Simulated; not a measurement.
# BIr (Pm-3m): single point with PBE

Aim: the single point of BIr with PBE.

Everything below comes from runs of the program. Logs are shortened: lines on timing, memory, paths and dates and some standing lists are left out, and cuts for length are marked.

## Step 1: Starting point

Symmetry: Pm-3m, No. 221, cubic system. Conventional cell: a = 2.736 Å, b = 2.736 Å, c = 2.736 Å, α = 90.00°, β = 90.00°, γ = 90.00°. Around B (site symmetry m-3m) lie 8 Ir at 2.37 Å. Ir (site symmetry m-3m) has 8 B at 2.37 Å as nearest neighbours.

The cell was built by a generator and needn't be a form met in nature.

## Step 2: Single point, PBE

Contents of input.yaml:

```yaml
crystal:
  lattice:
    - [2.73593, 0.0, 0.0]
    - [0.0, 2.73593, 0.0]
    - [0.0, 0.0, 2.73593]
  atoms:
    - { symbol: B, position: [0.5, 0.5, 0.5] }
    - { symbol: Ir, position: [0.0, 0.0, 0.0] }
kpoints:
  mp_grid: { grid: [6, 6, 6] }
scf:
  occupations: { method: fermi_dirac, width: 0.03 }
hamiltonian:
  xc: pbe
  pseudopotentials: { kind: all_electron, lapw: { basis_error: 0.002 } }
output:
  forces: true
  stress: true
  eigenvalues: true
```

Potentials or basis: all-electron LAPW, scalar-relativistic.

Command:

```bash
$ dft run input.yaml --threads 1 --pin off --max-ram 3072MiB --backend cpu --events-out ev --progress --plain --runs-dir out
```

Output:

```text
Warning: RAYON_NUM_THREADS=1 ignored (pool sized by the plan → 1); use --threads N
LAPW: plane waves up to 8.214 Å⁻¹, error target 2.0e-3 eV per atom; small_component_spin mean_spin; B in spheres of 1.001 Å, 5 of its electrons in bands, Dirac shells []; Ir in spheres of 1.368 Å, 41 of its electrons in bands, Dirac shells [] (how accurate: hamiltonian.pseudopotentials.lapw.basis_error, Limitations)
Engine: dft, x86_64-unknown-linux-gnu
Pseudopotentials: kind: all_electron
Pseudopotential: B, LAPW, valence charge 5, lapw/all_electron/scalar/gaussian/B, Koelling and Harmon's equation, gaussian nucleus
Pseudopotential: Ir, LAPW, valence charge 41, lapw/all_electron/scalar/gaussian/Ir, Koelling and Harmon's equation, gaussian nucleus
Functional definition: PBE
  parameter kappa = 0.804
  parameter beta = 0.06672455060314922
  exchange = pbe_x(kappa = kappa, mu = beta*pi^2/3)
  correlation = pbe_c(beta = beta)
Crystal: 2 atoms, lattice volume = 20.479 Å³
Basis set: ecut = 257.06892300227605 eV, 179 PW (Γ), exchange–correlation at level 2
Bands: 28, of which v1, the nominal top of the filled ones, is band 23 counted from 1 (22 counted from 0)
Symmetry: 48 space group operations
Space group: Pm-3m (ITA 221), of the structure as read, at distance tolerance 2.7e-5 Å
k-points: 20 of 216
Non-local potential: B, projectors of the file, none
Non-local potential: Ir, projectors of the file, none
Initial density: superposition of atomic densities (chi_scale 0.1, normalization cell, long waves kept (reshape's long-wave potential 0.00 eV rms))
Initial wavefunctions: plane waves of lowest kinetic energy (no species holds an atomic orbital)
Functional: x = pbe(κ = 0.804, μ = 0.2195149727645171), c = pbe(β = 0.06672455060314922)
iter 1 solved again at ethr=4.34e-4 eV; its pass at ethr=1.00e-1 eV (dr2=1.99e-1 eV) is discarded
SCF iter   1: F=—  HF=-485702.054248 eV  |F-HF|=—  |Δ(HF+E_count)|=         —  Δρ=2.89e-2  dr2=2.00e-1  ethr=4.34e-4  ⟨swp⟩=2.9  Hψ=3652  notcnv=0
preconditioner: auto → none  [metal: Δε(μ)=0.047 eV  Ē_g=11.715 eV  σ=0.030 eV  W_gap=0.37  n_scr=6 (ndim 8)  ℏωp=28.4 eV  f_vac=0.000  D(μ)=1.29/eV (n_scr^D=18)  sad-step TF]
SCF iter   2: F=—  HF=-485701.945071 eV  |F-HF|=—  |Δ(HF+E_count)|=   1.09e-1  Δρ=1.14e-2  dr2=2.24e-2  ethr=4.34e-4  ⟨swp⟩=2.7  Hψ=1788  notcnv=0
iter 3 solved again at ethr=3.93e-6 eV; its pass at ethr=4.87e-5 eV (dr2=1.81e-3 eV) is discarded
SCF iter   3: F=—  HF=-485701.910658 eV  |F-HF|=—  |Δ(HF+E_count)|=   3.44e-2  Δρ=5.27e-3  dr2=1.81e-3  ethr=3.93e-6  ⟨swp⟩=2.0  Hψ=2896  notcnv=0
SCF iter   4: F=—  HF=-485701.911809 eV  |F-HF|=—  |Δ(HF+E_count)|=         —  Δρ=7.36e-4  dr2=5.50e-5  ethr=3.93e-6  ⟨swp⟩=2.5  Hψ=1663  notcnv=0
the basis was enlarged: its passes take 410.8 KiB over the memory plan, 1 of 1 planned eigensolver slots
SCF iter   5: F=—  HF=-485701.911539 eV  |F-HF|=—  |Δ(HF+E_count)|=   2.70e-4  Δρ=1.74e-4  dr2=2.36e-6  ethr=1.20e-7  ⟨swp⟩=2.2  Hψ=1670  notcnv=0
SCF iter   6: F=—  HF=-485701.911542 eV  |F-HF|=—  |Δ(HF+E_count)|=   2.71e-6  Δρ=4.72e-5  dr2=5.49e-7  ethr=5.13e-9  ⟨swp⟩=2.6  Hψ=1679  notcnv=0
SCF iter   7: F=-485701.911541 eV  HF=-485701.911541 eV  |F-HF|=5.30e-9  |Δ(HF+E_count)|=   2.06e-7  Δρ=6.30e-6  dr2=5.04e-9  ethr=1.19e-9  ⟨swp⟩=2.1  Hψ=1657  notcnv=0
SCF 1 converged in 7 iterations: F = -485701.911541 eV  dr2 = 5.04e-9
SCF converged after 7 iterations
Free energy (F): -485701.911541 eV
Harris-Foulkes:  -485701.911541 eV  (|F-HF|=5.30e-9)
Internal energy: -485701.909695 eV  (E = F + TS)
E sigma→0 (E₀):  -485701.910618 eV
Entropy (-TS):   -0.001846 eV (-0.923 meV/atom)
Fermi energy:    27.134702 eV
--- Per-component energies (eV) ---
  E_band       = -3343.747415
  E_kinetic    = 549497.783563
  E_xc         = -9586.254185
  E_electrostatic = -1025613.439073  (all electrons and nuclei)
  E_smearing   = -0.001846  (= −TS)
  E_closure    = -0.000000  (closes the sum)
  E_atoms      = -485686.230272  (free atoms, spherical and without spin; not in F)
  Σ components = -485701.911541   (vs F -485701.911541, Δ=0.00e0)
  Basis errors (estimates in eV, not in F): energy 4.1e-4 per atom: plane waves 3.3e-4 (1.7e-4 summed), levels above the bands 2.3e-94, relativity 6.4e-8, radial functions 7.8e-5, core shells 3.2e-7; eigenvalues (radial functions only) 7.9e-6; not estimated: angular momenta, meshes, grids; target (lapw.basis_error) 2.0e-3; muffin-tin radii B 1.001 Å, Ir 1.368 Å
--- Forces (eV/Å), atoms counted from 1 ---
  atom   1  B      0.00000000     0.00000000    -0.00000000
  atom   2  Ir    -0.00000000     0.00000000    -0.00000000
  max |Σ_I F_I| component: 3.94e-31 eV/Å
--- Stress (GPa, compression-positive) ---
       -0.541888       0.000000       0.000000
        0.000000      -0.541888       0.000000
        0.000000       0.000000      -0.541888
  P = ⅓ Tr σ = -0.5419 GPa (-5.419 kbar)
--- Band table (eV; the first three rows and the last of 20) ---
  k-point 0: bands = ["-259.2845", "-259.2845", "-259.2390", "-259.2390", "-259.2390", "-149.0613", "-66.6192", "-30.9503", "-30.9503", "-30.9503", "-30.9274", "-30.9274", "-30.9274", "-30.8934", "-23.3427", "-23.3427", "-23.3427", "12.4623", "19.8389", "19.8389", "25.5210", "25.5210", "25.5210", "28.2658", "28.2658", "28.2658", "36.8658", "42.3111"]
  k-point 1: bands = ["-259.2845", "-259.2845", "-259.2390", "-259.2390", "-259.2390", "-149.0613", "-66.6141", "-30.9517", "-30.9500", "-30.9500", "-30.9276", "-30.9270", "-30.9270", "-30.8935", "-23.4465", "-23.3336", "-23.3336", "13.0958", "20.0215", "20.0514", "24.1563", "24.1563", "25.5956", "27.1914", "29.9609", "29.9609", "37.5084", "40.0607"]
  k-point 2: bands = ["-259.2845", "-259.2845", "-259.2390", "-259.2390", "-259.2390", "-149.0613", "-66.6039", "-30.9546", "-30.9495", "-30.9495", "-30.9279", "-30.9262", "-30.9262", "-30.8938", "-23.6502", "-23.3155", "-23.3155", "14.7733", "19.4057", "20.4178", "22.6590", "22.6590", "25.7488", "26.8966", "32.4496", "32.4496", "37.3202", "38.0465"]
  k-point 19: bands = ["-259.2845", "-259.2845", "-259.2390", "-259.2390", "-259.2390", "-149.0612", "-66.5589", "-30.9541", "-30.9541", "-30.9541", "-30.9246", "-30.9246", "-30.9246", "-30.8951", "-23.6536", "-23.6536", "-23.6536", "18.0351", "18.0351", "18.0351", "23.6882", "27.5627", "27.5627", "31.9359", "31.9359", "31.9359", "33.4979", "33.4979"]
```

Wall time 8.9 s (1 thread of Intel Xeon at 2.50GHz (Skylake/Cascade Lake), shared host); peak memory 0.27 GiB.

What came out:

```yaml
Free_energy: -485701.9115 eV
Pressure: -0.5 GPa
Band_gap_on_the_k_mesh: none (metal or under the smearing width)
```

Caveat: the k mesh is coarse (spacing up to 0.38 Å⁻¹), so the values aren't converged; the k mesh is thin for a metal, which can move the energy by tens of meV per atom. Spin-orbit coupling is left out, which matters for the levels of Ir.
